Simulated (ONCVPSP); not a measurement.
**Pseudopotential generation for Ra: ONCV, PBE**

Aim: build the potential from the settings below, then test how well it stands in for the atom: other configurations, scattering, ghost states and the plane-wave cutoff that it needs.

Program: ONCVPSP 4.0.1. Reference atom: PBE, scalar-relativistic, spherical and spin-unpolarised. All values are calculated.

### Step 1. The atom and the settings

The settings as typed:

```json
{"element": "radium (Ra, Z = 88)", "type": "optimised norm-conserving Vanderbilt (ONCV)", "frozen core": "[Xe] 4f14 5d10 6s2", "valence charge": "8", "reference configuration": "6p6 7s2", "partial waves": "7s: rc 4.00 bohr, ncon 4, nbas 8, qcut 1.7 1/bohr, 1 projector; 6p: rc 3.55 bohr, ncon 4, nbas 9, qcut 3.4 1/bohr, 2 projectors, debl 3.3 Ha; d scattering state at 0.07 Ha: rc 4.00 bohr, ncon 4, nbas 7, qcut 2.3 1/bohr, 2 projectors, debl 3.3 Ha", "local potential": "polynomial inside 2.95 bohr (lpopt 5, dvloc0 0 Ha)", "core correction": "not asked for"}
```

The outer shells as boxes (Hund's rule for the drawing; the calculation is spin-unpolarised):

```
[Xe] core
4f [↑↓][↑↓][↑↓][↑↓][↑↓][↑↓][↑↓]
5d [↑↓][↑↓][↑↓][↑↓][↑↓]
6s [↑↓]
6p [↑↓][↑↓][↑↓]
7s [↑↓]
```

An earlier all-electron run gives the scale for the radii.

All-electron outer shells of the reference configuration (PBE, scalar-relativistic, ld1.x):

```
shell  level (eV)  outermost node (bohr)  outermost maximum (bohr)
   6p      -16.58                   0.98                      1.84
   7s       -3.28                   2.00                      4.10
   6d       -1.31                   1.22                      3.03
   7p       -1.01                   2.56                      5.74
```

### Step 2. Generation

Ra.dat

```
# ATOM AND REFERENCE CONFIGURATION
# atsym  z   nc   nv     iexc    psfile
  Ra 88.00   14    2        4      upf
#
#   n    l    f
    1    0    2.00
    2    0    2.00
    2    1    6.00
    3    0    2.00
    3    1    6.00
    3    2   10.00
    4    0    2.00
    4    1    6.00
    4    2   10.00
    4    3   14.00
    5    0    2.00
    5    1    6.00
    5    2   10.00
    6    0    2.00
    6    1    6.00
    7    0    2.00
#
# PSEUDOPOTENTIAL AND OPTIMIZATION
# lmax
    2
#
#   l,   rc,      ep,       ncon, nbas, qcut
    0    4.00    0.00    4    8    1.70
    1    3.55    0.00    4    9    3.40
    2    4.00    0.07    4    7    2.30
#
# LOCAL POTENTIAL
# lloc, lpopt,  rc(5),   dvloc0
    4    5    2.95    0.00
#
# VANDERBILT-KLEINMAN-BYLANDER PROJECTORs
# l, nproj, debl
    0    1    1.20
    1    2    3.30
    2    2    3.30
#
# MODEL CORE CHARGE
# icmod, fcfact, rcfact
    0    0.00    0.00
#
# LOG DERIVATIVE ANALYSIS
# epsh1, epsh2, depsh
   -2.00    5.00    0.02
#
# OUTPUT GRID
# rlmax, drl
    6.00    0.01
#
# TEST CONFIGURATIONS
# ncnf
    4
# nvcnf
#   n    l    f
    2
    6    1    6.00
    7    0    1.00
#
    2
    6    1    6.00
    7    0    0.00
#
    2
    6    1    6.00
    7    0    1.50
#
    3
    6    1    6.00
    7    0    0.00
    6    2    1.00
#
```

Launch:

```bash
$ oncvpsp.x < Ra.dat > Ra.out
```

The output, Ra.out (without the consistency checks and plot data):

```text
ONCVPSP  (Optimized Norm-Conservinng Vanderbilt PSeudopotential)
scalar-relativistic version 4.0.1

#   n    l    f        energy (Ha)
    1    0    2.00    -3.8309009E+03
    2    0    2.00    -7.0402255E+02
    2    1    6.00    -5.9288558E+02
    3    0    2.00    -1.7463542E+02
    3    1    6.00    -1.4342973E+02
    3    2   10.00    -1.1457413E+02
    4    0    2.00    -4.2846105E+01
    4    1    6.00    -3.2640982E+01
    4    2   10.00    -2.1766859E+01
    4    3   14.00    -1.0014265E+01
    5    0    2.00    -8.9099918E+00
    5    1    6.00    -5.8659073E+00
    5    2   10.00    -2.5431269E+00
    6    0    2.00    -1.2849717E+00
    6    1    6.00    -6.0928112E-01
    7    0    2.00    -1.2059893E-01

Reference configufation results
  iterations    23
  all-electron total energy (Ha)   -2.49743103D+04

Begin loop to  construct optimized pseudo wave functions
and semi-local pseudopoentials for all angular momenta

Calculating optimized projector #   1

 for l=   0

    Fraction of norm inside rc  0.352491
    Optimizing pswf for qcut=   1.71 a_B^-1,  ecut=   1.45 Ha
    Residual kinetic energy error=  2.70D-04 Ha

    Energy error per electron        Cutoff
         Ha          eV             Ha
         0.01000     0.27211        0.63
         0.00100     0.02721        1.25
         0.00010     0.00272        2.33
         0.00001     0.00027        8.68

   Wellstate for l =  1  n = 10
     eigenvalue =   2.6907
     asymptotic potential =   3.1907
     half-point radius =  5.9911

Calculating optimized projector #   1

 for l=   1

    Fraction of norm inside rc  0.960510
    Optimizing pswf for qcut=   3.40 a_B^-1,  ecut=   5.76 Ha
    Residual kinetic energy error=  6.94D-07 Ha

    Energy error per electron        Cutoff
         Ha          eV             Ha
         0.01000     0.27211        2.72
         0.00100     0.02721        3.64
         0.00010     0.00272        4.54
         0.00001     0.00027        5.18

Calculating optimized projector #   2

 for l=   1

    Fraction of norm inside rc  0.183099
    Optimizing pswf for qcut=   3.40 a_B^-1,  ecut=   5.76 Ha
    Residual kinetic energy error=  1.19D-03 Ha

    Energy error per electron        Cutoff
         Ha          eV             Ha
         0.01000     0.27211        4.25
         0.00100     0.02721        5.79
         0.00010     0.00272       11.41
         0.00001     0.00027       27.60

WARNING wellstate: moderately localized bound state found for n= 6 l=  2
WARNING scattering state with energy  0.05000000
WARNING will be used for the first projector

   Wellstate for l =  2  n =  7
     eigenvalue =   0.0500
     asymptotic potential =   0.5500
     half-point radius = 24.0760

   Wellstate for l =  2  n = 11
     eigenvalue =   3.3500
     asymptotic potential =   3.8500
     half-point radius =  6.9239

Calculating optimized projector #   1

 for l=   2

    Fraction of norm inside rc  0.122422
    Optimizing pswf for qcut=   2.30 a_B^-1,  ecut=   2.65 Ha
    Residual kinetic energy error=  5.94D-04 Ha

    Energy error per electron        Cutoff
         Ha          eV             Ha
         0.01000     0.27211        1.47
         0.00100     0.02721        2.48
         0.00010     0.00272        5.77
         0.00001     0.00027       10.36

Calculating optimized projector #   2

 for l=   2

    Fraction of norm inside rc  0.192394
    Optimizing pswf for qcut=   2.30 a_B^-1,  ecut=   2.65 Ha
    Residual kinetic energy error=  2.24D-01 Ha

    Energy error per electron        Cutoff
         Ha          eV             Ha
         0.01000     0.27211       13.09
         0.00100     0.02721       16.19
         0.00010     0.00272       20.92
         0.00001     0.00027       34.31

Construct Vanderbilt / Kleinmman-Bylander projectors

B matrix Hermiticity error, ll=   1
   1   2   -2.2557E-04

  Orthonormal projector coefficients  1.2953E+00  2.5742E-01

B matrix Hermiticity error, ll=   2
   1   2   -5.2071E-05

  Orthonormal projector coefficients  3.1278E+00  9.6642E-01

Pseudoatom total energy  -14.248053

Diagnostic tests using Vanderbilt-Kleinman-Bylander pseudopotentials
  1 or more projectors used as specified by nproj input data

   l    rcore       rmatch      e in        delta e   norm test  slope test

   0   4.0044413   4.1260248  -0.1205989  -0.0000001   1.0000001   1.0000330

   1   3.5528946   3.6607681  -0.6092811   0.0000002   0.9998845   0.9998831
   1   3.5528946   3.6607681   2.6907189   0.0000380   1.0004439   1.0004439

   2   4.0044413   4.1260248   0.0500000   0.0000000   0.9999150   0.9999150
run_diag: lschvkbbe ERROR   2   5   2  60  3.34999999E+00  3.40922485E+00
   2   4.0044413   4.1260248   3.3500000   0.0592249   0.0443300   0.0390856

 Testing for bound ghosts
   n   l    E NL Schr. Eq   E Basis Diag.   E Cutoff

       0                       -0.911661     11.63  WARNING - GHOST(-)
   1   0       -0.120599       -0.120077     11.63

   2   1       -0.609281       -0.609281     31.49

   3   2       -0.042582       -0.041522     16.29

 Testing for highly-localized positive-energy ghosts
       l    <radius>/rc     E Basis Diag.   E Cutoff

       2        0.393101        3.310329     16.29  WARNING - GHOST(+)

Test configuration 0

   n   l     f        eae           eps        diff
   1   0  2.0000-3830.90094581
   2   0  2.0000 -704.02254607
   2   1  6.0000 -592.88558064
   3   0  2.0000 -174.63541542
   3   1  6.0000 -143.42973143
   3   2 10.0000 -114.57413411
   4   0  2.0000  -42.84610549
   4   1  6.0000  -32.64098220
   4   2 10.0000  -21.76685889
   4   3 14.0000  -10.01426514
   5   0  2.0000   -8.90999178
   5   1  6.0000   -5.86590726
   5   2 10.0000   -2.54312686
   6   0  2.0000   -1.28497173
   6   1  6.0000   -0.60928112   -0.60928093    1.81D-07
   7   0  2.0000   -0.12059893   -0.12059902   -9.80D-08

    Total energies and differences
      AE_ref= -2.49743103D+04  AE_tst= -2.49743103D+04  dif=  0.00D+00
      PS_ref= -1.42480531D+01  PS_tst= -1.42480531D+01  dif= -7.11D-15
      PSP excitation error=  7.11D-15

Test configuration 1

psatom: WARNING lschvkbb convergence error n,l,iter=   1   0  18
ea(ii),et,emin,emax -1.644879E-01 -1.679687E-01 -1.679687E-01 -1.679687E-01
run_config: WARNING for fully non-local PS atom, stg. 1
 WARNING no output for configuration 2

Test configuration 2

psatom: WARNING lschvkbb convergence error n,l,iter=   1   0  10
ea(ii),et,emin,emax -1.588276E-01 -1.652356E-01 -1.652356E-01 -1.652356E-01
run_config: WARNING for fully non-local PS atom, stg. 1
 WARNING no output for configuration 3

Test configuration 3

psatom: WARNING lschvkbb convergence error n,l,iter=   1   0  33
ea(ii),et,emin,emax -1.657706E-01 -1.673631E-01 -1.673631E-01 -1.673631E-01
run_config: WARNING for fully non-local PS atom, stg. 1
 WARNING no output for configuration 4

Test configuration 4

psatom: WARNING lschvkbb convergence error n,l,iter=   1   0  10
ea(ii),et,emin,emax -1.588276E-01 -1.652356E-01 -1.652356E-01 -1.652356E-01
run_config: WARNING for fully non-local PS atom, stg. 1
 WARNING no output for configuration 5
```

Wall time 4.5 s (1 thread of Intel Xeon Platinum 8488C, shared host).

The projector energies used in the d channel were 0.050, 3.350 Ha; the program set a typed value aside.

All-electron and pseudo partial waves u(r) = r·R(r), from the program's wave files:

```
r (bohr)    6p AE   6p PS
   0.200   0.0867  0.0247
   0.400   0.0581  0.0951
   0.600  -0.3936  0.2012
   0.800  -0.3107  0.3283
   1.000   0.0413  0.4595
   1.200   0.3896  0.5786
   1.400   0.6341  0.6726
   1.600   0.7672  0.7332
   1.800   0.8120  0.7577
   2.000   0.7959  0.7481
   2.200   0.7428  0.7104
   2.400   0.6704  0.6525
   2.600   0.5909  0.5828
   2.800   0.5120  0.5091
   3.000   0.4379  0.4372
   3.200   0.3710  0.3710
   3.400   0.3121  0.3121
   3.600   0.2610  0.2611
   3.800   0.2174  0.2174
   4.000   0.1805  0.1805
   4.200   0.1494  0.1494
   4.400   0.1233  0.1233
   4.600   0.1016  0.1016
   4.800   0.0835  0.0835
   5.000   0.0685  0.0685
   5.200   0.0561  0.0561
```

### Step 3. The configuration tests of the same run

4 tests gave no usable energy difference (6p6 7s1; 6p6 7s0; 6p6 7s1.5; 6p6 6d1 7s0).

### Step 4. Logarithmic derivatives

Taken from the files of the generation run. The phase is arctan(r·R′/R) of the radial function R, unwrapped, with energies in Ha. A pole is an energy at which the radial function vanishes at the test radius. The pseudo phase is shifted by a multiple of π to meet the all-electron one at the reference energy. Levels narrower than the energy grid can be missing from the poles. The last column is the largest difference on the grid between −0.5 and +0.5 Ha.

| channel | radius (bohr) | reference (Ha) | poles AE | poles PS | window around the reference with phases within 0.05 rad (Ha) | largest difference near zero (rad) |
| --- | --- | --- | --- | --- | --- | --- |
| s | 4.05 | -0.12 | -1.28, 0.43, 2.48 | -0.90, 0.36, 1.42, 3.44 | -0.9 to 0.5 | 0.029 |
| p | 3.60 | -0.61 | -0.54, 1.41, 4.37 | -0.54, 1.40, 4.04 | below 0.0 | 0.132 |
| d | 4.05 | 0.05 | 0.19, 1.72, 4.10 | 0.23, 3.30, 4.10 | 0.0 to 0.2 | 0.387 |

Phases (rad) along the scan:

```
E (Ha)    d AE     d PS     s AE     s PS
 -1.98   1.426    1.435    1.416    1.417
 -1.62   1.408    1.421    1.390    1.394
 -1.26   1.380    1.400   -1.714    1.357
 -0.90   1.332    1.365   -1.841   -1.781
 -0.54   1.217    1.288   -2.027   -2.034
 -0.18   0.314    0.701   -3.502   -3.504
  0.18  -1.561   -1.536   -4.571   -4.583
  0.54  -1.967   -1.688   -4.757   -4.832
  0.90  -4.184   -1.779   -4.939   -7.315
  1.26  -4.586   -1.908   -6.334   -7.802
  1.62  -4.692   -2.225   -7.629   -7.914
  1.98  -4.768   -3.385   -7.771   -8.098
  2.34  -4.888   -4.241   -7.834  -10.323
  2.70  -5.892   -4.469   -7.882  -10.855
  3.06  -7.630   -4.566   -7.941  -10.944
  3.42  -7.766   -7.763   -8.072  -10.993
  3.78  -7.821   -7.809   -9.630  -11.038
  4.14  -7.857   -7.861  -10.795  -11.111
  4.50  -7.894   -8.030  -10.907  -11.456
  4.86  -7.947  -10.766  -10.953  -13.855
```

### Step 5. Plane-wave cutoff and ghosts

From the same output: the cutoffs (Ha) at which the residual kinetic energy of the hardest occupied pseudo-wave falls to 1 and 0.1 mHa per electron are 3.6 Ha and 4.5 Ha.

The program's own ghost test: GHOST(-) flagged for s at -24.8 eV; GHOST(+) flagged for d at 90.1 eV.

Cutoff (Ha) at which the first wave of each channel reaches a given error (Ha per electron):

```
  error    s    p     d
1.0e-02  0.6  2.7   1.5
3.2e-03  0.9  3.2   2.0
1.0e-03  1.3  3.6   2.5
3.2e-04  1.6  4.1   3.0
1.0e-04  2.3  4.5   5.8
3.2e-05  5.3  4.9   9.0
1.0e-05  8.7  5.2  10.4
```

### Step 6. Summary of results

```
                                                quantity                        value
  cutoffs for 1 and 0.1 mHa per electron, occupied waves            3.6 Ha and 4.5 Ha
                                            bound ghosts               s at -24.81 eV
                                          GHOST(+) flags                   d at 90 eV
                                     configuration tests  no usable energy difference
largest phase difference near zero energy, channels read                    0.387 rad
                 projector energies reset by the program           d: 0.050, 3.350 Ha
```

It has a bound ghost (s), a state that the atom doesn't have, and that rules the file out. Of the tests 4 gave no usable energy difference, which is a warning in itself. It counts as soft on the atom at that tolerance, with 3.6 Ha needed at the looser tolerance. At the looser tolerance the 6p wave is the slowest; 7s needs 1 Ha. Near zero energy the largest phase difference among the channels read is 0.39 rad, in the d channel. The program also flags highly localised states, GHOST(+) (d). All of this concerns the isolated atom, not yet a solid.
